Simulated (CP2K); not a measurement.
# revPBE-D3(BJ)/TZV2P-MOLOPT-PBE-GTH (core potential) run of C2H7NSi (SMILES C=NC[SiH3])

Aim: the energy change on altering one bond length of C2H7NSi at revPBE-D3(BJ)/TZV2P-MOLOPT-PBE-GTH (core potential), from 2 runs. 

The calculation is run with CP2K 2026.2.

### Step 1. The molecule

The species is C2H7NSi (11 atoms), meant as a singlet with charge 0. As SMILES, `C=NC[SiH3]`. The shape is that of a PBE0-D4/def2-TZVP optimisation. This is one conformer, not always the lowest.

Bond lengths: C1–N2 1.259 Å, N2–C3 1.436 Å, C3–Si4 1.892 Å, C1–H5 1.089 Å, C1–H6 1.099 Å, C3–H7 1.095 Å, C3–H8 1.102 Å, Si4–H9 1.487 Å, Si4–H10 1.484 Å, Si4–H11 1.488 Å. Some angles: C1–N2–C3 118.6°, N2–C3–Si4 109.5°, N2–C1–H5 119.2°, N2–C1–H6 123.3°, N2–C3–H7 109.0°, N2–C3–H8 113.6°, Si4–C3–H7 106.9°, Si4–C3–H8 109.5°, C3–Si4–H9 109.5°, C3–Si4–H10 110.5°.

### Step 2. The energy at revPBE-D3(BJ)/TZV2P-MOLOPT-PBE-GTH (core potential)

calc.inp reads:

```
&FORCE_EVAL
  METHOD Quickstep
  &DFT
    BASIS_SET_FILE_NAME BASIS_MOLOPT_UZH
    POTENTIAL_FILE_NAME POTENTIAL_UZH
    &QS
      METHOD GPW
      EPS_DEFAULT 1.0E-10
    &END QS
    &MGRID
      CUTOFF 400
      REL_CUTOFF 50
      NGRIDS 4
    &END MGRID
    &POISSON
      PERIODIC NONE
      POISSON_SOLVER MULTIPOLE
    &END POISSON
    &SCF
      SCF_GUESS ATOMIC
      EPS_SCF 1.0E-06
      MAX_SCF 40
      &OT
        MINIMIZER DIIS
        PRECONDITIONER FULL_ALL
      &END OT
      &OUTER_SCF
        EPS_SCF 1.0E-06
        MAX_SCF 5
      &END OUTER_SCF
    &END SCF
    &XC
      &XC_FUNCTIONAL
        &PBE
          PARAMETRIZATION REVPBE
        &END PBE
      &END XC_FUNCTIONAL
      &VDW_POTENTIAL
        POTENTIAL_TYPE PAIR_POTENTIAL
        &PAIR_POTENTIAL
          TYPE DFTD3(BJ)
          PARAMETER_FILE_NAME dftd3.dat
          REFERENCE_FUNCTIONAL revPBE
          R_CUTOFF 15
        &END PAIR_POTENTIAL
      &END VDW_POTENTIAL
    &END XC
    &PRINT
      &MOMENTS
        PERIODIC F
        REFERENCE COM
        MAX_MOMENT 1
      &END MOMENTS
      &MO_CUBES
        NLUMO 5
        NHOMO -1
        WRITE_CUBE F
      &END MO_CUBES
      &HIRSHFELD OFF
      &END HIRSHFELD
    &END PRINT
  &END DFT
  &SUBSYS
    &CELL
      ABC 9.9 12.2 10.3
      PERIODIC NONE
    &END CELL
    &COORD
      C      4.018750     7.827600     5.768900
      N      3.659550     6.671400     5.423000
      C      4.359150     5.541300     5.967600
      Si     5.364450     4.700900     4.602300
      H      3.512250     8.691800     5.341800
      H      4.825050     8.017300     6.491600
      H      3.628250     4.806900     6.322900
      H      5.023350     5.796600     6.809500
      H      6.387750     5.647000     4.085100
      H      4.478350     4.275300     3.490500
      H      6.048050     3.508200     5.172600
    &END COORD
    &KIND C
      BASIS_SET TZV2P-MOLOPT-PBE-GTH-q4
      POTENTIAL GTH-PBE-q4
    &END KIND
    &KIND N
      BASIS_SET TZV2P-MOLOPT-PBE-GTH-q5
      POTENTIAL GTH-PBE-q5
    &END KIND
    &KIND Si
      BASIS_SET TZV2P-MOLOPT-PBE-GTH-q4
      POTENTIAL GTH-PBE-q4
    &END KIND
    &KIND H
      BASIS_SET TZV2P-MOLOPT-PBE-GTH-q1
      POTENTIAL GTH-PBE-q1
    &END KIND
  &END SUBSYS
&END FORCE_EVAL

&GLOBAL
  PROJECT calc
  RUN_TYPE ENERGY
  PRINT_LEVEL MEDIUM
&END GLOBAL
```

Started as:

```
$ OMP_NUM_THREADS=1 cp2k.psmp calc.inp > calc.out
```

The log of the run:

```text
CP2K| version string:                                       CP2K version 2026.2
[...]
 GLOBAL| Method name                                                        CP2K
[...]
 GLOBAL| Run type                                                         ENERGY
[...]
 DFT| Spin restricted Kohn-Sham (RKS) calculation                            RKS
 DFT| Multiplicity                                                             1
[...]
 DFT| Charge                                                                   0
[...]
 FUNCTIONAL| PBE:
[...]
 QS| Method:                                                                 GPW
[...]
 QS| Density cutoff [a.u.]:                                                200.0
[...]
 QS| Relative density cutoff [a.u.]:                                        25.0
[...]
                             - Atoms:                                         11
[...]
                             - Spherical basis functions:                    214
[...]
 Number of electrons:                                                         24
[...]
     1 OT DIIS     0.15E+00    1.0     0.11026518       -27.2429456228 -2.72E+01
[...]
    24 OT DIIS     0.15E+00    0.9     0.00000069       -29.4294908500 -1.14E-10
  *** SCF run converged in    24 steps ***
[...]
  Overlap energy of the core charge distribution:               0.00000172895229
  Self energy of the core charge distribution:                -71.61346399024859
  Core Hamiltonian energy:                                     21.35705692350702
  Hartree energy:                                              30.59512987006893
  Exchange-correlation energy:                                 -9.74819748295809
  Dispersion energy:                                           -0.02001789934084
  Total energy:                                               -29.42949085001927
[...]
                     Mulliken Population Analysis
 #  Atom  Element  Kind  Atomic population                           Net charge
       1     C        1          3.688606                              0.311394
       2     N        2          5.536810                             -0.536810
       3     C        1          3.712604                              0.287396
       4     Si       3          3.665718                              0.334282
       5     H        4          0.982044                              0.017956
       6     H        4          1.057425                             -0.057425
       7     H        4          1.006892                             -0.006892
       8     H        4          1.070194                             -0.070194
       9     H        4          1.094565                             -0.094565
      10     H        4          1.085078                             -0.085078
      11     H        4          1.100063                             -0.100063
 # Total charge                             24.000000                  0.000000
[...]
  Dipole moment [Debye]
    X=  0.7294379E+00 Y=  0.4174540E+00 Z=  0.1212105E+01  Total=      1.4749732
[...]
 WARNING : did not converge in ot_eigensolver
 number of iterations          299  exceeded maximum
 current gradient / target gradient   3.4879876201375032E-004  /    1.0000000000000001E-005
[...]
 HOMO - LUMO gap [eV] :    4.442067
 ENERGY| Total FORCE_EVAL ( QS ) energy [hartree]            -29.429490850019274
[...]
```

It took 26 s on 1 thread of AMD EPYC 9R45 (Zen 5), shared host; peak memory 0.97 GiB.

### Step 3. The distorted shape, same level

molecule.xyz reads:

```xyz
11

C     -0.506460     1.933152     0.530701
N     -0.865660     0.776952     0.184801
C     -0.166060    -0.353148     0.729401
Si     0.839240    -1.193548    -0.635899
H     -1.012960     2.797352     0.103601
H      0.299840     2.122852     1.253401
H     -0.896960    -1.087548     1.084701
H      0.498140    -0.097848     1.571301
H      1.862540    -0.247448    -1.153099
H     -0.179800    -1.683000    -1.914500
H      1.522840    -2.386248    -0.065599
```

run.inp reads:

```
&GLOBAL
 PROJECT run
 RUN_TYPE ENERGY
 PRINT_LEVEL MEDIUM
&END
&FORCE_EVAL
 METHOD QS
 &DFT
  BASIS_SET_FILE_NAME BASIS_MOLOPT_UZH
  POTENTIAL_FILE_NAME POTENTIAL_UZH
  &QS
   METHOD GPW
   EPS_DEFAULT 1.0E-10
  &END
  &MGRID
   CUTOFF 400
   REL_CUTOFF 50
   NGRIDS 4
  &END
  &POISSON
   PERIODIC NONE
   POISSON_SOLVER MULTIPOLE
  &END
  # SCF settings
  &SCF
   SCF_GUESS ATOMIC
   EPS_SCF 1.0E-06
   MAX_SCF 80
   ADDED_MOS 5
   &DIAGONALIZATION
    ALGORITHM STANDARD
   &END
   &MIXING
    METHOD BROYDEN_MIXING
    ALPHA 0.3
    NBUFFER 8
   &END
  &END
  &XC
   &XC_FUNCTIONAL
    &PBE
     PARAMETRIZATION REVPBE
    &END
   &END
   &VDW_POTENTIAL
    POTENTIAL_TYPE PAIR_POTENTIAL
    &PAIR_POTENTIAL
     TYPE DFTD3(BJ)
     PARAMETER_FILE_NAME dftd3.dat
     REFERENCE_FUNCTIONAL revPBE
     R_CUTOFF 15
    &END
   &END
  &END
  # extra output
  &PRINT
   &MOMENTS
    PERIODIC F
    REFERENCE COM
    MAX_MOMENT 1
   &END
   &MO ON
    ENERGIES T
    OCCUPATION_NUMBERS T
    NDIGITS 6
    &EACH
     QS_SCF 0
    &END
    ADD_LAST NUMERIC
   &END
   &HIRSHFELD OFF
   &END
  &END
 &END
 &SUBSYS
  &CELL
   ABC 9.9 12.2 10.5
   PERIODIC NONE
  &END
  &TOPOLOGY
   COORD_FILE_NAME molecule.xyz
   COORD_FILE_FORMAT XYZ
   &CENTER_COORDINATES
   &END
  &END
  &KIND C
   BASIS_SET TZV2P-MOLOPT-PBE-GTH-q4
   POTENTIAL GTH-PBE-q4
  &END
  &KIND N
   BASIS_SET TZV2P-MOLOPT-PBE-GTH-q5
   POTENTIAL GTH-PBE-q5
  &END
  &KIND Si
   BASIS_SET TZV2P-MOLOPT-PBE-GTH-q4
   POTENTIAL GTH-PBE-q4
  &END
  &KIND H
   BASIS_SET TZV2P-MOLOPT-PBE-GTH-q1
   POTENTIAL GTH-PBE-q1
  &END
 &END
&END
```

Started as:

```
$ OMP_NUM_THREADS=1 cp2k.psmp -i run.inp -o run.out
```

The log of the run, shortened:

```text
CP2K| version string:                                       CP2K version 2026.2
[...]
 GLOBAL| Method name                                                        CP2K
[...]
 GLOBAL| Run type                                                         ENERGY
[...]
 DFT| Spin restricted Kohn-Sham (RKS) calculation                            RKS
 DFT| Multiplicity                                                             1
[...]
 DFT| Charge                                                                   0
[...]
 FUNCTIONAL| PBE:
[...]
 QS| Method:                                                                 GPW
[...]
 QS| Density cutoff [a.u.]:                                                200.0
[...]
 QS| Relative density cutoff [a.u.]:                                        25.0
[...]
                             - Atoms:                                         11
[...]
                             - Spherical basis functions:                    214
[...]
 Number of electrons:                                                         24
[...]
     1 NoMix/Diag. 0.30E+00    0.9     0.67757086       -28.8465034870 -2.88E+01
[...]
    24 Broy./Diag. 0.30E+00    1.1     0.00000085       -29.4182126714 -4.53E-07
  *** SCF run converged in    24 steps ***
[...]
  Overlap energy of the core charge distribution:               0.00000171950801
  Self energy of the core charge distribution:                -71.61346399024859
  Core Hamiltonian energy:                                     21.24784408494266
  Hartree energy:                                              30.67277641041247
  Exchange-correlation energy:                                 -9.70536283417556
  Dispersion energy:                                           -0.02000806185653
  Total energy:                                               -29.41821267141755
[...]
                     Mulliken Population Analysis
 #  Atom  Element  Kind  Atomic population                           Net charge
       1     C        1          3.687477                              0.312523
       2     N        2          5.533634                             -0.533634
       3     C        1          3.712109                              0.287891
[...]
  Dipole moment [Debye]
    X=  0.8749394E+00 Y=  0.5536651E+00 Z=  0.1464746E+01  Total=      1.7937515
 ENERGY| Total FORCE_EVAL ( QS ) energy [hartree]            -29.418212671417550
[...]
```

It took 28 s on 1 thread of AMD EPYC 9R45 (Zen 5), shared host; peak memory 1.7 GiB.

### Step 4. What came out

At revPBE-D3(BJ)/TZV2P-MOLOPT-PBE-GTH (core potential):

| quantity | value |
| --- | --- |
| first shape: total energy | -29.42949 Eh |
| first shape: dipole moment | 1.47 D |
| first shape: HOMO energy | -5.93 eV |
| first shape: LUMO energy | -1.48 eV |
| first shape: HOMO–LUMO gap | 4.44 eV |
| first shape: dispersion energy | -52.56 kJ/mol |
| distorted shape: total energy | -29.41821 Eh |
| distorted shape: dipole moment | 1.79 D |
| distorted shape: HOMO energy | -5.96 eV |
| distorted shape: LUMO energy | -1.52 eV |
| distorted shape: HOMO–LUMO gap | 4.44 eV |
| distorted shape: dispersion energy | -52.53 kJ/mol |
| energy change with the Si4–H10 bond stretched from 1.484 to 1.707 Å | 0.307 eV |

What this shows: With the Si4–H10 bond stretched from 1.484 to 1.707 Å the energy rises by 0.31 eV (7.1 kcal/mol). The first shape isn't relaxed at this level, so the change isn't measured from a minimum.
